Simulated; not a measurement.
# BeZn2Te3: properties of a relaxed candidate, part 2 of 2

This session takes a relaxed cell of BeZn2Te3 and sets out to get its elastic tensor, locate the band edges and the effective masses and see how the gap depends on the functional.

DFT PBE, scalar-relativistic, plane waves, PAW. The steps go on from the part before.

### Step 3. Seeking the band edges over the whole zone

Contents of input.yaml:

```yaml
crystal:
  lattice:
    - [4.2508394212, 0.0, 0.0]
    - [-2.1254197106, 3.6813349261, 0.0]
    - [0.0, 0.0, 10.4335810742]
  atoms:
    - { symbol: Be, position: [0.0, 0.0, 0.000534257] }
    - { symbol: Zn, position: [0.6666666667, 0.3333333333, 0.327431708] }
    - { symbol: Zn, position: [0.3333333333, 0.6666666667, 0.6746406681] }
    - { symbol: Te, position: [0.0, 0.0, 0.2350590529] }
    - { symbol: Te, position: [0.6666666667, 0.3333333333, 0.5819990104] }
    - { symbol: Te, position: [0.3333333333, 0.6666666667, 0.9303353034] }
basis:
  ecutwfc: 420
kpoints:
  mp_grid: { grid: [6, 6, 4] }
  band_path: { path: [VBM, CBM], npoints: 2 }
hamiltonian:
  xc: pbe
scf:
  occupations: { method: gaussian, width: 0.02 }
output:
  forces: false
  stress: false
  eigenvalues: true
checkpoint:
  read: start.run
  write: ck
  compress: false
  write_wavefunctions: false
  write_every: 100000
```

On the command line:

```
$ dft run input.yaml --threads 1 --pin off --max-ram 2560MiB --backend cpu --events-out ev --progress --plain --runs-dir out
```

What it wrote, cut to the lines that bear on the results:

```text
Warning: checkpoint.read: basis.xc_grid differs: saved 2, current 1 (points along each axis for each point of the dense box; where the key is left out runs that use forces, runs that use the stress, dielectric runs by a finite field, finite-displacement phonons, runs of [...]
Warning: RAYON_NUM_THREADS=1 ignored (pool sized by the plan → 1); use --threads N
[...]
Pseudopotentials: kind: paw
Pseudopotential: Be, paw, valence charge 2, recommended cutoff 420 eV (normal), Be.paw
Pseudopotential: Zn, paw, valence charge 12, recommended cutoff 420 eV (normal), Zn.paw
Pseudopotential: Te, paw, valence charge 16, recommended cutoff 420 eV (normal), Te.paw
Functional definition: PBE
[...]
Crystal: 6 atoms, lattice volume = 163.273 Å³
Basis set: ecut = 420 eV, 3185 PW (Γ)
Bands: 45, of which v1, the nominal top of the filled ones, is band 37 counted from 1 (36 counted from 0)
Symmetry: 6 space group operations
Space group: P3m1 (ITA 156), of the structure as read, at distance tolerance 5.5e-5 Å
k-points: 24 of 144 (time reversal used)
[...]
SCF iter   1: F=—  HF=-27673.105751 eV  |F-HF|=—  |Δ(HF+E_count)|=         —  Δρ=7.14e-6  dr2=1.07e-7  ethr=4.36e-6  ⟨swp⟩=3.0  Hψ=7474  notcnv=0
[...]
SCF iter   3: F=-27673.105755 eV  HF=-27673.105755 eV  |F-HF|=3.22e-8  |Δ(HF+E_count)|=   3.60e-8  Δρ=3.07e-6  dr2=2.10e-8  ethr=6.59e-11  ⟨swp⟩=1.0  Hψ=3017  notcnv=0
[...]
NSCF: frozen V_eff on 34 k-points
NSCF: frozen V_eff on 34 k-points
NSCF: frozen V_eff on 34 k-points
NSCF: frozen V_eff on 34 k-points
NSCF: frozen V_eff on 28 k-points
NSCF: frozen V_eff on 11 k-points
NSCF: frozen V_eff on 4 k-points
NSCF: frozen V_eff on 4 k-points
NSCF: frozen V_eff on 4 k-points
NSCF: frozen V_eff on 4 k-points
NSCF: frozen V_eff on 3 k-points
SCF converged after 3 iterations
Free energy (F): -27673.105755 eV
[...]
E sigma→0 (E₀):  -27673.105755 eV
Fermi energy:    7.615097 eV
[...]
--- Band table (eV; the first three rows and the last of 24) ---
[...]
```

Run time: 1.7 min. Hardware: 1 thread of AMD EPYC (Zen 3), shared host; peak memory 0.45 GiB.

start.run is the saved state of the run that this one goes on from.

### Step 4. Eigenvalues a small step from each edge

Changes to input.yaml since step 3:

```diff
@@ -16,3 +16,2 @@
   mp_grid: { grid: [6, 6, 4] }
-  band_path: { path: [VBM, CBM], npoints: 2 }
 hamiltonian:
@@ -25,2 +24,35 @@
   eigenvalues: true
+  eigenstates:
+    kpoints:
+      - [0.0, 0.0, 0.0]
+      - [0.013530842, -0.006765421, 0.0]
+      - [-0.013530842, 0.006765421, 0.0]
+      - [0.0, 0.011718053, 0.0]
+      - [0.0, -0.011718053, 0.0]
+      - [0.0, 0.0, 0.03321112]
+      - [0.0, 0.0, -0.03321112]
+      - [0.00956775, 0.00350204, 0.0]
+      - [-0.00956775, -0.00350204, 0.0]
+      - [0.00956775, -0.004783875, 0.023483808]
+      - [-0.00956775, 0.004783875, -0.023483808]
+      - [0.0, 0.008285915, 0.023483808]
+      - [0.0, -0.008285915, -0.023483808]
+      - [0.007812035, 0.002859403, 0.019174449]
+      - [-0.007812035, -0.002859403, -0.019174449]
+      - [0.0, 0.0, 0.0]
+      - [0.013530842, -0.006765421, 0.0]
+      - [-0.013530842, 0.006765421, 0.0]
+      - [0.0, 0.011718053, 0.0]
+      - [0.0, -0.011718053, 0.0]
+      - [0.0, 0.0, 0.03321112]
+      - [0.0, 0.0, -0.03321112]
+      - [0.00956775, 0.00350204, 0.0]
+      - [-0.00956775, -0.00350204, 0.0]
+      - [0.00956775, -0.004783875, 0.023483808]
+      - [-0.00956775, 0.004783875, -0.023483808]
+      - [0.0, 0.008285915, 0.023483808]
+      - [0.0, -0.008285915, -0.023483808]
+      - [0.007812035, 0.002859403, 0.019174449]
+      - [-0.007812035, -0.002859403, -0.019174449]
+    e_range: [-3.106498, 3.106498]
 checkpoint:
```

On the command line:

```
$ dft run input.yaml --threads 1 --pin off --max-ram 2560MiB --backend cpu --events-out ev --progress --plain --runs-dir out
```

What it wrote:

```text
Warning: checkpoint.read: basis.xc_grid differs: saved 2, current 1 (points along each axis for each point of the dense box; where the key is left out runs that use forces, runs that use the stress, dielectric runs by a finite field, finite-displacement phonons, runs of phonons.displacement_patterns under a GGA or a meta-GGA, phonons by method: dfpt, dielectric runs by the response, runs on support functions, runs on PAW files under a meta-GGA or a hybrid on one, runs at kind: all_electron or under a hybrid on a GGA, runs under a text's formulas of a gradient, and runs on PAW files that evaluate rPW86 or Becke's exchange or LYP's correlation can take a finer level, which can go by the root key accuracy; a number is taken as typed: the saved number, typed, holds this deck to the state's level, where the deck is accepted there); the SCF iterates at this deck's level from the saved density; a trajectory continued from that state goes on on another energy surface; basis.xc_grid: 2, typed and accepted, keeps it on the saved one
Warning: RAYON_NUM_THREADS=1 ignored (pool sized by the plan → 1); use --threads N
[... 10 set-up lines as earlier in the session ...]
Crystal: 6 atoms, lattice volume = 163.273 Å³
Basis set: ecut = 420 eV, 3185 PW (Γ)
Bands: 45, of which v1, the nominal top of the filled ones, is band 37 counted from 1 (36 counted from 0)
[... 2 set-up lines as earlier in the session ...]
k-points: 24 of 144 (time reversal used)
[... 7 set-up lines as earlier in the session ...]
Initial density: read from a saved state, or passed on in memory by an earlier SCF of this step, an earlier step, the calling program or the single point that the run made first
[... 2 set-up lines as earlier in the session ...]
iter 1 solved again at ethr=4.36e-6 eV; its pass at ethr=3.10e-3 eV (dr2=3.22e-3 eV) is discarded
SCF iter   1: F=—  HF=-27673.105751 eV  |F-HF|=—  |Δ(HF+E_count)|=         —  Δρ=7.14e-6  dr2=1.07e-7  ethr=4.36e-6  ⟨swp⟩=3.0  Hψ=7474  notcnv=0
eigensolver tolerance schedule: the retry pair's looser diagonalisation over-reported the residual by 30248.52 of it (diagonalisation noise at an unbounded share of the residual, at the tolerance the schedule requests for it); recorded, not acted on — ethr = c·dr2/N_el stays at c = 1.0e-1
preconditioner: auto → Resta (q_TF=auto, 2.391 Å⁻¹)  ε∞=4.9  [insulator: Δε(μ)=1.607 eV  Ē_g=9.759 eV  σ=0.020 eV  W_gap=1.00  n_scr=36 (ndim 8)  ℏωp=19.3 eV  f_vac=0.071  D(μ)=0.00/eV (n_scr^D=0)  ε∞_Penn≈4.9]
SCF iter   2: F=—  HF=-27673.105755 eV  |F-HF|=—  |Δ(HF+E_count)|=   4.66e-6  Δρ=5.03e-6  dr2=4.88e-8  ethr=1.35e-10  ⟨swp⟩=3.1  Hψ=4579  notcnv=0
SCF iter   3: F=-27673.105755 eV  HF=-27673.105755 eV  |F-HF|=3.22e-8  |Δ(HF+E_count)|=   3.60e-8  Δρ=3.07e-6  dr2=2.10e-8  ethr=6.59e-11  ⟨swp⟩=1.0  Hψ=3017  notcnv=0
SCF 1 converged in 3 iterations: F = -27673.105755 eV  dr2 = 2.10e-8
NSCF: frozen V_eff on 30 k-points
SCF converged after 3 iterations
Free energy (F): -27673.105755 eV
Harris-Foulkes:  -27673.105755 eV  (|F-HF|=3.22e-8)
Internal energy: -27673.105755 eV  (E = F + TS)
E sigma→0 (E₀):  -27673.105755 eV
Fermi energy:    7.615097 eV
--- Per-component energies (eV) ---
  E_band       = -830.977659
  E_kinetic    = 820.642443
  E_local      = -8437.946115  (includes V_loc(G=0)·N_el)
  E_nonlocal   = 301.349801
  E_hartree    = 4428.072114
  E_xc         = -664.946224
  E_vxc        = -434.500798  (∫ρ·V_xc dr)
  E_paw        = -17703.154287  (= ΣΔE_a)
  E_vpaw       = -1936.666600  (= ΣTr[D̂ρ^β])
  E_aug_tail   = -0.001269  (compensation charges beyond the density's cutoff)
  E_ewald      = -6417.122218
  E_smearing   = -0.000000  (= −TS)
  E_closure    = -0.000000  (closes the sum)
  Σ components = -27673.105755   (vs F -27673.105755, Δ=0.00e0)
--- Band table (eV; the first three rows and the last of 24) ---
  k-point 0: bands = ["-29.5267", "-29.5217", "-29.5217", "-29.5169", "-29.5169", "-29.4218", "-29.4218", "-29.4192", "-29.4109", "-29.4109", "-29.3950", "-29.3867", "-29.3867", "-29.3731", "-29.3731", "-5.0422", "-4.4472", "-4.2541", "-0.0825", "-0.0825", "-0.0521", "-0.0256", "-0.0256", "0.0645", "0.1181", "0.1181", "0.1684", "0.1684", "2.4588", "2.7383", "5.6223", "5.6223", "6.2329", "6.2329", "6.6462", "6.8118", "6.8118", "8.4183", "9.0022", "9.1458", "10.5429", "10.5429", "10.8701", "11.6549", "11.6549"]
  k-point 1: bands = ["-29.5267", "-29.5217", "-29.5217", "-29.5169", "-29.5169", "-29.4218", "-29.4218", "-29.4192", "-29.4109", "-29.4109", "-29.3950", "-29.3867", "-29.3867", "-29.3731", "-29.3731", "-4.9964", "-4.6105", "-4.1282", "-0.0826", "-0.0826", "-0.0685", "-0.0255", "-0.0255", "0.1167", "0.1180", "0.1180", "0.1685", "0.1685", "1.8639", "3.6009", "5.6035", "5.6035", "5.9539", "6.3115", "6.3115", "6.7391", "6.7391", "8.7963", "9.0342", "9.2580", "10.5996", "10.5996", "10.9311", "11.6863", "11.6863"]
  k-point 2: bands = ["-29.5267", "-29.5217", "-29.5217", "-29.5169", "-29.5169", "-29.4218", "-29.4218", "-29.4192", "-29.4109", "-29.4109", "-29.3950", "-29.3867", "-29.3867", "-29.3731", "-29.3731", "-4.9119", "-4.7609", "-4.0537", "-0.0827", "-0.0827", "-0.0790", "-0.0254", "-0.0254", "0.1180", "0.1180", "0.1685", "0.1685", "0.1697", "1.5824", "4.5952", "4.9348", "5.5867", "5.5867", "6.4293", "6.4293", "6.6255", "6.6255", "8.8462", "9.2354", "9.3875", "10.6583", "10.6583", "11.1911", "11.7590", "11.7590"]
  k-point 23: bands = ["-29.5256", "-29.5213", "-29.5211", "-29.5165", "-29.5164", "-29.4213", "-29.4210", "-29.4181", "-29.4109", "-29.4109", "-29.3939", "-29.3871", "-29.3869", "-29.3722", "-29.3721", "-3.9003", "-3.8444", "-3.7812", "-0.0319", "0.0013", "0.0058", "0.0890", "0.0984", "0.1351", "0.1444", "0.1570", "0.2882", "0.3986", "1.9047", "1.9626", "2.3478", "3.5605", "3.8386", "4.0105", "4.6226", "4.7842", "4.8497", "10.4452", "10.5386", "11.2194", "11.2983", "11.3668", "11.3684", "12.7079", "12.7180"]
```

It took 42 s on 1 thread of AMD EPYC (Zen 3), shared host; peak memory 0.44 GiB.

The search puts the valence top at k = (0.000, 0.000, 0.000) and the conduction bottom at (0.000, 0.000, 0.000), 1.61 eV apart.

Curvature masses (electron masses; step 0.02 1/Å; n/a where the band is flat or the point is no extremum):

| carrier | band | x | y | z | [110] | [101] | [011] | [111] |
| --- | --- | --- | --- | --- | --- | --- | --- | --- |
| hole | 37 | 0.64 | 0.64 | 1.09 | 0.64 | 0.91 | 0.49 | 1.30 |
| hole | 36 | 0.10 | 0.10 | 1.09 | 0.10 | 0.18 | 0.21 | 0.13 |
| electron | 38 | 0.12 | 0.12 | 0.12 | 0.12 | 0.12 | 0.12 | 0.12 |

Spin-orbit coupling is left out. With atoms this heavy it splits and remixes the bands at the edges, so these masses, of holes above all, would change.

### Step 5. The same geometry with r2SCAN

Contents of input.yaml:

```yaml
crystal:
  lattice:
    - [4.2508394212, 0.0, 0.0]
    - [-2.1254197106, 3.6813349261, 0.0]
    - [0.0, 0.0, 10.4335810742]
  atoms:
    - { symbol: Be, position: [0.0, 0.0, 0.000534257] }
    - { symbol: Zn, position: [0.6666666667, 0.3333333333, 0.327431708] }
    - { symbol: Zn, position: [0.3333333333, 0.6666666667, 0.6746406681] }
    - { symbol: Te, position: [0.0, 0.0, 0.2350590529] }
    - { symbol: Te, position: [0.6666666667, 0.3333333333, 0.5819990104] }
    - { symbol: Te, position: [0.3333333333, 0.6666666667, 0.9303353034] }
basis:
  ecutwfc: 500
kpoints:
  mp_grid: { grid: [6, 6, 4] }
  band_path:
    path:
      - [[0.0, 0.0, 0.0], [0.5, 0.0, 0.0], [0.33333333, 0.33333333, 0.0], [0.0, 0.0, 0.0], [0.0, 0.0, 0.5], [0.5, 0.0, 0.5], [0.33333333, 0.33333333, 0.5], [0.0, 0.0, 0.5]]
      - [[0.5, 0.0, 0.5], [0.5, 0.0, 0.0]]
      - [[0.33333333, 0.33333333, 0.5], [0.33333333, 0.33333333, 0.0]]
    npoints: 14
hamiltonian:
  xc: r2scan
scf:
  occupations: { method: gaussian, width: 0.02 }
  n_extra_bands: 15
output:
  forces: true
  stress: true
  eigenvalues: true
  populations: true
  dos: { projected: true, de: 0.02, nscf_kmesh: { grid: [9, 9, 6] } }
  bader: true
  write_density: true
  write_potential: true
  elf: true
  volumetric_format: npy
```

On the command line:

```
$ dft run input.yaml --threads 1 --pin off --max-ram 2560MiB --backend cpu --events-out ev --progress --plain --runs-dir out
```

What it wrote:

```text
Warning: RAYON_NUM_THREADS=1 ignored (pool sized by the plan → 1); use --threads N
scf.n_extra_bands = 15 over 37 filled bands (N_el = 74.0): the run solves 52 bands
[... 2 set-up lines as earlier in the session ...]
Pseudopotential: Be, paw, valence charge 2, recommended cutoff 500 eV (meta_gga), Be.paw
Pseudopotential: Zn, paw, valence charge 12, recommended cutoff 500 eV (meta_gga), Zn.paw
Pseudopotential: Te, paw, valence charge 16, recommended cutoff 500 eV (meta_gga), Te.paw
Functional definition: r2SCAN
  parameter k0 = 0.174
  parameter k1 = 0.065
  parameter a1 = 4.9479
  exchange = r2scan_x(k0 = k0, k1 = k1, a1 = a1)
  correlation = r2scan_c
Crystal: 6 atoms, lattice volume = 163.273 Å³
Basis set: ecut = 500 eV, 4185 PW (Γ), exchange–correlation on 128×128×320 points (64 copies of the dense FFT grid, shifted against one another)
Bands: 52, of which v1, the nominal top of the filled ones, is band 37 counted from 1 (36 counted from 0)
[... 2 set-up lines as earlier in the session ...]
k-points: 24 of 144 (time reversal used)
[... 4 set-up lines as earlier in the session ...]
PAW frozen core: Be, regenerated for the run's functional (the file was generated under x = pbe(κ = 0.804, μ = 0.2195149727645171), c = pbe(β = 0.06672455060314922))
PAW frozen core: Zn, regenerated for the run's functional (the file was generated under x = pbe(κ = 0.804, μ = 0.2195149727645171), c = pbe(β = 0.06672455060314922))
PAW frozen core: Te, regenerated for the run's functional (the file was generated under x = pbe(κ = 0.804, μ = 0.2195149727645171), c = pbe(β = 0.06672455060314922))
PAW one-centre angular grid: Be, 302 points (default); XC on 255 of its mesh's 2635 points in the sphere
PAW one-centre angular grid: Zn, 590 points (default); XC on 261 of its mesh's 2673 points in the sphere
PAW one-centre angular grid: Te, 590 points (default); XC on 160 Gauss nodes
[... 2 set-up lines as earlier in the session ...]
Functional: x = r2scan, c = r2scan; τ floored in thin density (d = 2e-4 eV/Å³)
SCF iter   1: F=—  HF=-27732.153375 eV  |F-HF|=—  |Δ(HF+E_count)|=         —  Δρ=1.05e-2  dr2=9.69e-2  dr2_τ=1.70e-2  ethr=1.77e-3  ⟨swp⟩=10.1  Hψ=6397  notcnv=0  defer=59
preconditioner: auto → Resta (q_TF=auto, 2.391 Å⁻¹)  ε∞=3.5  [insulator: Δε(μ)=2.102 eV  Ē_g=12.220 eV  σ=0.020 eV  W_gap=1.00  n_scr=36 (ndim 8)  ℏωp=19.3 eV  f_vac=0.074  D(μ)=0.00/eV (n_scr^D=0)  ε∞_Penn≈3.5]
SCF iter   2: F=—  HF=-27732.176638 eV  |F-HF|=—  |Δ(HF+E_count)|=   2.33e-2  Δρ=1.80e-3  dr2=8.37e-3  dr2_τ=3.96e-4  ethr=1.31e-4  ⟨swp⟩=2.7  Hψ=2094  notcnv=0  defer=218
SCF iter   3: F=—  HF=-27732.172866 eV  |F-HF|=—  |Δ(HF+E_count)|=   3.77e-3  Δρ=2.29e-3  dr2=5.55e-3  dr2_τ=3.72e-5  ethr=1.13e-5  ⟨swp⟩=2.0  Hψ=1647  notcnv=0  defer=218
SCF iter   4: F=—  HF=-27732.172652 eV  |F-HF|=—  |Δ(HF+E_count)|=   2.14e-4  Δρ=4.77e-4  dr2=3.47e-4  dr2_τ=5.56e-6  ethr=7.50e-6  ⟨swp⟩=2.8  Hψ=1643  notcnv=0  defer=218
SCF iter   5: F=—  HF=-27732.172681 eV  |F-HF|=—  |Δ(HF+E_count)|=   2.86e-5  Δρ=1.09e-4  dr2=2.45e-5  dr2_τ=4.87e-7  ethr=4.69e-7  ⟨swp⟩=2.6  Hψ=1618  notcnv=0  defer=218
SCF iter   6: F=—  HF=-27732.172714 eV  |F-HF|=—  |Δ(HF+E_count)|=   3.34e-5  Δρ=3.27e-5  dr2=2.48e-6  dr2_τ=2.45e-8  ethr=3.31e-8  ⟨swp⟩=2.0  Hψ=1446  notcnv=0  defer=218
SCF iter   7: F=—  HF=-27732.172715 eV  |F-HF|=—  |Δ(HF+E_count)|=   6.65e-7  Δρ=1.07e-5  dr2=2.16e-7  dr2_τ=3.50e-9  ethr=3.36e-9  ⟨swp⟩=2.0  Hψ=1546  notcnv=0  defer=218
SCF iter   8: F=-27732.172715 eV  HF=-27732.172715 eV  |F-HF|=1.18e-7  |Δ(HF+E_count)|=   4.02e-8  Δρ=8.04e-6  dr2=7.28e-8  dr2_τ=7.04e-10  ethr=1.35e-10  ⟨swp⟩=17.1  Hψ=10149  notcnv=0
SCF 1 converged in 8 iterations: F = -27732.172715 eV  dr2 = 7.28e-8
NSCF: frozen V_eff on 129 k-points
NSCF: frozen V_eff on 62 k-points
```

Wall time 6 min (1 thread of AMD EPYC (Zen 3), shared host).

The run hit its time limit, so its numbers aren't used.

### Step 6. Level of theory: LDA

Changes to input.yaml since step 5:

```diff
@@ -13,3 +13,3 @@
 basis:
-  ecutwfc: 500
+  ecutwfc: 420
 kpoints:
@@ -23,3 +23,3 @@
 hamiltonian:
-  xc: r2scan
+  xc: lda
 scf:
```

On the command line:

```
$ dft run input.yaml --threads 1 --pin off --max-ram 2560MiB --backend cpu --events-out ev --progress --plain --runs-dir out
```

What it wrote:

```text
Warning: RAYON_NUM_THREADS=1 ignored (pool sized by the plan → 1); use --threads N
scf.n_extra_bands = 15 over 37 filled bands (N_el = 74.0): the run solves 52 bands
[... 5 set-up lines as earlier in the session ...]
Functional definition: SPW92
  exchange = slater_x
  correlation = pw_c
Crystal: 6 atoms, lattice volume = 163.273 Å³
Basis set: ecut = 420 eV, 3185 PW (Γ)
Bands: 52, of which v1, the nominal top of the filled ones, is band 37 counted from 1 (36 counted from 0)
[... 2 set-up lines as earlier in the session ...]
k-points: 24 of 144 (time reversal used)
[... 4 set-up lines as earlier in the session ...]
PAW frozen core: Be, regenerated for the run's functional, and the local potential with it (the file was generated under x = pbe(κ = 0.804, μ = 0.2195149727645171), c = pbe(β = 0.06672455060314922))
PAW frozen core: Zn, regenerated for the run's functional, and the local potential with it (the file was generated under x = pbe(κ = 0.804, μ = 0.2195149727645171), c = pbe(β = 0.06672455060314922))
PAW frozen core: Te, regenerated for the run's functional, and the local potential with it (the file was generated under x = pbe(κ = 0.804, μ = 0.2195149727645171), c = pbe(β = 0.06672455060314922))
[... 5 set-up lines as earlier in the session ...]
Functional: x = slater, c = lda
SCF iter   1: F=—  HF=-27064.325578 eV  |F-HF|=—  |Δ(HF+E_count)|=         —  Δρ=4.72e-3  dr2=2.25e-2  ethr=1.77e-3  ⟨swp⟩=10.0  Hψ=6466  notcnv=0  defer=65
preconditioner: auto → Resta (q_TF=auto, 2.391 Å⁻¹)  ε∞=3.9  [insulator: Δε(μ)=1.378 eV  Ē_g=11.397 eV  σ=0.020 eV  W_gap=1.00  n_scr=36 (ndim 8)  ℏωp=19.3 eV  f_vac=0.073  D(μ)=0.00/eV (n_scr^D=0)  ε∞_Penn≈3.9]
SCF iter   2: F=—  HF=-27064.319640 eV  |F-HF|=—  |Δ(HF+E_count)|=   5.94e-3  Δρ=2.10e-3  dr2=4.36e-3  ethr=3.03e-5  ⟨swp⟩=2.4  Hψ=2066  notcnv=0  defer=216
SCF iter   3: F=—  HF=-27064.319340 eV  |F-HF|=—  |Δ(HF+E_count)|=   3.00e-4  Δρ=1.22e-3  dr2=1.25e-3  ethr=5.89e-6  ⟨swp⟩=2.3  Hψ=2056  notcnv=0  defer=216
SCF iter   4: F=—  HF=-27064.318881 eV  |F-HF|=—  |Δ(HF+E_count)|=   4.60e-4  Δρ=3.00e-4  dr2=1.43e-4  ethr=1.69e-6  ⟨swp⟩=2.0  Hψ=1400  notcnv=0  defer=216
SCF iter   5: F=—  HF=-27064.318883 eV  |F-HF|=—  |Δ(HF+E_count)|=   2.47e-6  Δρ=7.66e-5  dr2=1.99e-5  ethr=1.93e-7  ⟨swp⟩=2.6  Hψ=1958  notcnv=0  defer=216
SCF iter   6: F=—  HF=-27064.318885 eV  |F-HF|=—  |Δ(HF+E_count)|=   1.39e-6  Δρ=3.47e-5  dr2=3.11e-6  ethr=2.69e-8  ⟨swp⟩=2.0  Hψ=1316  notcnv=0  defer=216
SCF iter   7: F=—  HF=-27064.318885 eV  |F-HF|=—  |Δ(HF+E_count)|=   7.39e-7  Δρ=7.73e-6  dr2=1.61e-7  ethr=4.20e-9  ⟨swp⟩=2.0  Hψ=1554  notcnv=0  defer=216
SCF iter   8: F=-27064.318885 eV  HF=-27064.318885 eV  |F-HF|=9.41e-8  |Δ(HF+E_count)|=   1.85e-8  Δρ=6.46e-6  dr2=5.97e-8  ethr=1.35e-10  ⟨swp⟩=16.8  Hψ=9669  notcnv=0
SCF 1 converged in 8 iterations: F = -27064.318885 eV  dr2 = 5.97e-8
NSCF: frozen V_eff on 129 k-points
NSCF: frozen V_eff on 62 k-points
```

Run time: 3.9 min. Hardware: 1 thread of AMD EPYC (Zen 3), shared host.

It was stopped at the time limit.

### Step 7. Outcome

What follows sums up all 2 parts.

```
                                     quantity                                         value
                            gap over the zone                               1.61 eV, direct
valence top, conduction bottom (fractional k)  (0.000, 0.000, 0.000), (0.000, 0.000, 0.000)
                                  hole masses  0.10 to 1.30 m0 along the directions sampled
                              electron masses  0.12 to 0.12 m0 along the directions sampled
```

What this shows: Electron masses come out at 0.12 and hole masses at 0.10 to 1.30 m0. These cover the sampled directions only. Spin-orbit coupling is left out, which matters for the bands of Te.
